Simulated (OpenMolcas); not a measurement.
# S12h/def2-TZVP (Cholesky decomposition, core potential) run of C2H2F3I (1,1,1-trifluoro-2-iodoethane)

Aim: the vertical singlet–triplet gap of C2H2F3I (1,1,1-trifluoro-2-iodoethane) at S12h/def2-TZVP (Cholesky decomposition, core potential), from 2 runs. 

The calculation is run with OpenMolcas 26.06.

## Step 1: The system as given

C2H2F3I has 8 atoms, charge 0, and is taken as a singlet. SMILES: `FC(F)(F)CI`. The coordinates come from a GFN2-xTB relaxation.

Bond lengths: F1–C2 1.335 Å, C2–F3 1.336 Å, C2–F4 1.344 Å, C2–C5 1.510 Å, C5–I6 2.134 Å, C5–H7 1.088 Å, C5–H8 1.088 Å. Some angles: F1–C2–F3 107.2°, F1–C2–F4 106.6°, F1–C2–C5 112.9°, F3–C2–F4 106.6°, F3–C2–C5 112.9°, F4–C2–C5 110.2°, C2–C5–I6 110.5°, C2–C5–H7 109.1°, C2–C5–H8 109.1°, I6–C5–H7 108.6°.

## Step 2: A single-point energy at S12h/def2-TZVP (Cholesky decomposition, core potential)

job.input reads:

```
>>> EXPORT MOLCAS_PRINT=2

&GATEWAY
 BasLib=$CurrDir
 Coord
 8
 bohr
 F     -1.18905347    -1.94044637     2.35159409
 C      0.45292956    -1.23533286     0.56996030
 F      2.66545870    -0.82397728     1.71220525
 F      0.78223323    -3.24369600    -0.95083460
 C     -0.44911231     1.00990744    -0.94429614
 I     -0.97912380     4.20972399     1.45357734
 H     -2.24684657     0.54713240    -1.82934937
 H      0.96355245     1.47668869    -2.36287575
 Basis=def2-TZVP
 Group=NoSym

&SEWARD
 High

&SCF
 KSDFT=S12H
 PrOrbitals=1 1
```

The basis set def2-TZVP is read from a file made from the Basis Set Exchange's data (not shown).

Launch:

```
$ export MOLCAS_MEM=1860
$ pymolcas job.input > job.log
```

The program printed:

```text
--- Start Module: gateway ---

                                              &GATEWAY

                       available to each process: 1.9 GB of memory, 1 thread

 Basis Set     1 Label: F.DEF2-TZVP
 Basis set is read from library:.
 basistype.tbl is not found

 Basis Set     2 Label: C.DEF2-TZVP
 Basis set is read from library:.
 basistype.tbl is not found

 Basis Set     3 Label: F.DEF2-TZVP
 Basis set is read from library:.
 basistype.tbl is not found

 Basis Set     4 Label: C.DEF2-TZVP
 Basis set is read from library:.
 basistype.tbl is not found

 Basis Set     5 Label: I.DEF2-TZVP
 Basis set is read from library:.
 basistype.tbl is not found

 Basis Set     6 Label: H.DEF2-TZVP
 Basis set is read from library:.
 basistype.tbl is not found

++    Symmetry information:
      ---------------------

                    Character Table for C1

                             E
                    a        1  x, y, xy, Rz, z, xz, Ry, yz, Rx, I
--

++    Basis set information:
      ----------------------

      Basis set label: F.DEF2-TZVP.........

      Electronic valence basis set:
      ------------------
      Associated Effective Charge   9.000000 au
      Associated Actual Charge      9.000000 au
      Nuclear Model: Point charge

      Shell  nPrim  nBasis  Cartesian Spherical Contaminant
         s      11       5        X
         p       6       3        X
         d       2       2                 X
         f       1       1                 X

      Basis set label: C.DEF2-TZVP.........

      Electronic valence basis set:
      ------------------
      Associated Effective Charge   6.000000 au
      Associated Actual Charge      6.000000 au
      Nuclear Model: Point charge

      Shell  nPrim  nBasis  Cartesian Spherical Contaminant
         s      11       5        X
         p       6       3        X
         d       2       2                 X
         f       1       1                 X

      Basis set label: F.DEF2-TZVP.........

      Electronic valence basis set:
      ------------------
      Associated Effective Charge   9.000000 au
      Associated Actual Charge      9.000000 au
      Nuclear Model: Point charge

      Shell  nPrim  nBasis  Cartesian Spherical Contaminant
         s      11       5        X
         p       6       3        X
         d       2       2                 X
         f       1       1                 X

      Basis set label: C.DEF2-TZVP.........

      Electronic valence basis set:
      ------------------
      Associated Effective Charge   6.000000 au
      Associated Actual Charge      6.000000 au
      Nuclear Model: Point charge

      Shell  nPrim  nBasis  Cartesian Spherical Contaminant
         s      11       5        X
         p       6       3        X
         d       2       2                 X
         f       1       1                 X

      Basis set label: I.DEF2-TZVP....ECP.....

      Electronic valence basis set:
      ------------------
      Associated Effective Charge  25.000000 au
      Associated Actual Charge     53.000000 au
      Nuclear Model: Point charge

      Shell  nPrim  nBasis  Cartesian Spherical Contaminant
         s      11       6        X
         p      10       5        X
         d       8       3                 X
         f       2       2                 X

      Pseudo Potential specification:
      =======================================

      Number of Core Electrons:  28

      Potential  nTerms
           H       4
         s-H       7
         p-H       8
         d-H      10

      Effective Core Potential specification:
      =======================================

      Basis set label: H.DEF2-TZVP.........

      Electronic valence basis set:
      ------------------
      Associated Effective Charge   1.000000 au
      Associated Actual Charge      1.000000 au
      Nuclear Model: Point charge

      Shell  nPrim  nBasis  Cartesian Spherical Contaminant
         s       5       3        X
         p       1       1        X
--

++    Molecular structure info:
      -------------------------

                    ************************************************
                    **** Cartesian Coordinates / bohr, angstrom ****
                    ************************************************

     Center  Label                x              y              z                     x              y              z
        1      F1              -1.189053      -1.940446       2.351594             -0.629220      -1.026840       1.244410
        2      C2               0.452930      -1.235333       0.569960              0.239680      -0.653710       0.301610
        3      F3               2.665459      -0.823977       1.712205              1.410500      -0.436030       0.906060
[... 4 lines of this table left out ...]
        8      H8               0.963552       1.476689      -2.362876              0.509890       0.781430      -1.250380

                    ***************************************
                    *    InterNuclear Distances / bohr    *
                    ***************************************

               1 F1            2 C2            3 F3            4 F4            5 C5            6 I6
    1 F1       0.000000
    2 C2       2.523393        0.000000
[... 110 lines left out ...]
      Nuclear repulsion energy =  365.77110529
[... 64 lines left out ...]

      Input vectors read from INPORB
      Orbital file label: *Guess orbitals

++ Convergence information
                                   S12H       iterations: Energy and convergence statistics

Iter     Tot. S12H       One-elec.       Two-elec.     Energy      Max Dij or  Max Fij      DNorm      TNorm      AccCon     Time
         Energy          Energy          Energy        Change      Delta Norm                                                in Sec.
   1  -635.664896544 -1766.952672710   765.516670872   0.00E+00    5.97E-01*   1.53E+01*    3.60E+01   3.81E+02   None         4.
   2  -673.573862682 -1826.364060388   787.019092412  -3.79E+01*   4.67E-01*   3.58E-01*    1.48E+01   3.88E+02   EDIIS        4.
   3  -672.880568192 -1809.131122144   770.479448658   6.93E-01*   1.50E-01*   1.17E-01*    1.36E+01   3.81E+02   EDIIS        4.
   4  -674.854050280 -1815.936747172   775.311591597  -1.97E+00*   1.85E-01*   5.13E-02*    1.36E+01   3.84E+02   EDIIS        4.
   5  -674.825323982 -1818.196219113   777.599789836   2.87E-02*   1.34E-02*   2.25E-02*    1.38E+01   3.85E+02   EDIIS        5.
   6  -674.905091302 -1818.154806785   777.478610188  -7.98E-02*   8.19E-03*   6.00E-03*    1.37E+01   3.85E+02   c2DIIS       4.
   7  -674.905411652 -1817.116160071   776.439643125  -3.20E-04*   2.07E-02*   3.89E-03*    1.37E+01   3.84E+02   QNRc2DIIS    5.
   8  -674.905340436 -1818.017793610   777.341347880   7.12E-05*   1.11E-02*   4.06E-03*    1.37E+01   3.84E+02   QNRc2DIIS    5.
   9  -674.905840151 -1817.641518145   776.964572699  -5.00E-04*   1.68E-03*   6.36E-04*    1.37E+01   3.84E+02   QNRc2DIIS    5.
  10  -674.905851388 -1817.594590500   776.917633818  -1.12E-05*   1.46E-04    4.21E-05     1.37E+01   3.84E+02   QNRc2DIIS    5.
  11  -674.905851466 -1817.593759357   776.916802597  -7.74E-08*   3.08E-05    1.04E-05     1.37E+01   3.84E+02   QNRc2DIIS    5.
  12  -674.905851469 -1817.593542648   776.916585885  -2.82E-09*   1.20E-05    3.55E-06     1.37E+01   3.84E+02   QNRc2DIIS    5.
  13  -674.905851469 -1817.593512202   776.916555439  -2.46E-10    5.27E-06    1.70E-06     1.37E+01   3.84E+02   QNRc2DIIS    5.

       Convergence after  13 Iterations
--

 *****************************************************************************************************************************
 *                                             SCF/KS-DFT Program, Final results                                             *
 *                                                       Final Results                                                       *
 *****************************************************************************************************************************

::    Total KS-DFT energy                            -674.9058514688
      One-electron energy                           -1817.5935122018
      Two-electron energy                             776.9165554388
      Nuclear repulsion energy                        365.7711052943
      Kinetic energy (interpolated)                   489.4985415911
      Virial theorem                                    1.3787698923
      Total spin, S(S+1)                                0.0000000000
      Total spin, S                                     0.0000000000
      Max non-diagonal density matrix element           0.0000060246
      Max non-diagonal Fock matrix element              0.0000006873

      All orbitals with orbital energies smaller than  E(LUMO)+0.5 are printed

++    Molecular orbitals:
      -------------------

      Title: RKS-DFT orbitals

      Molecular orbitals for symmetry species 1: a

          Orbital            1         2         3         4         5         6         7         8         9        10
          Energy          -24.8192  -24.8187  -24.8187  -10.4890  -10.3115   -6.9270   -4.9429   -4.9298   -4.9297   -1.9668
          Occ. No.          2.0000    2.0000    2.0000    2.0000    2.0000    2.0000    2.0000    2.0000    2.0000    2.0000

          Orbital           11        12        13        14        15        16        17        18        19        20
          Energy           -1.9629   -1.9627   -1.9513   -1.9513   -1.3672   -1.2757   -1.2741   -0.8470   -0.7334   -0.6845
          Occ. No.          2.0000    2.0000    2.0000    2.0000    2.0000    2.0000    2.0000    2.0000    2.0000    2.0000

          Orbital           21        22        23        24        25        26        27        28        29        30
          Energy           -0.6289   -0.6256   -0.5815   -0.5056   -0.4996   -0.4885   -0.4637   -0.4475   -0.4379   -0.4258
          Occ. No.          2.0000    2.0000    2.0000    2.0000    2.0000    2.0000    2.0000    2.0000    2.0000    2.0000

          Orbital           31        32        33        34        35        36        37        38        39        40
          Energy           -0.3930   -0.2878   -0.2856   -0.0514    0.0495    0.0751    0.1132    0.1302    0.1355    0.1405
          Occ. No.          2.0000    2.0000    2.0000    0.0000    0.0000    0.0000    0.0000    0.0000    0.0000    0.0000

          Orbital           41        42        43        44        45        46        47        48        49        50
          Energy            0.1471    0.1705    0.1820    0.1924    0.2048    0.2150    0.2397    0.2551    0.2746    0.2849
          Occ. No.          0.0000    0.0000    0.0000    0.0000    0.0000    0.0000    0.0000    0.0000    0.0000    0.0000

          Orbital           51        52        53        54        55        56        57
          Energy            0.3049    0.3238    0.3575    0.3823    0.3959    0.4159    0.4254
          Occ. No.          0.0000    0.0000    0.0000    0.0000    0.0000    0.0000    0.0000

--

++    Molecular charges:
      ------------------

      Mulliken charges per centre and basis function type
      ---------------------------------------------------

                F1      C2      F3      F4      C5      I6      H7      H8
      1s       3.9058  3.0200  3.9058  3.9049  3.1739  3.9617  0.8293  0.8294
      2px      1.7130  0.6564  1.5526  1.8882  1.0619  3.9630  0.0130  0.0093
      2pz      1.6697  0.6920  1.8006  1.7490  1.0094  3.6312  0.0069  0.0102
[... 15 lines of this table left out ...]
      N-E     -0.1655  0.4660 -0.1655 -0.1702 -0.2532 -0.0038  0.1461  0.1460

      Total electronic charge=   66.000000

      Total            charge=   -0.000000
--

++    Molecular properties:
      ---------------------

      Charge (e):
                      =   -0.0000
      Dipole Moment (debye):
      Origin of the operator (angstrom)=   -0.2082    1.0573    0.5921
                   X= -5.0146E-01               Y=  8.3462E-01               Z= -1.5596E+00           Total=  1.8386E+00
      Quadrupole Moment (debye*angstrom):
      Origin of the operator (angstrom)=   -0.2082    1.0573    0.5921
                  XX= -5.4704E+01              XY=  1.0833E+00              XZ= -3.4979E-02              YY= -5.7032E+01
                  YZ=  1.9046E+00              ZZ= -5.1263E+01
      In traceless form (debye*angstrom)
                  XX= -5.5662E-01              XY=  1.6250E+00              XZ= -5.2469E-02              YY= -4.0486E+00
                  YZ=  2.8570E+00              ZZ=  4.6052E+00
--

--- Stop Module: scf /rc=_RC_ALL_IS_WELL_ ---
--- Module scf spent 1 minute 1 second ---

.##################.
.# Happy landing! #.
.##################.

    Timing: Wall=124.55 User=122.01 System=2.53
```

Wall time 2.1 min (1 thread of Arm Neoverse V2, shared host); peak memory 0.39 GiB.

[end of part 1 of 2]
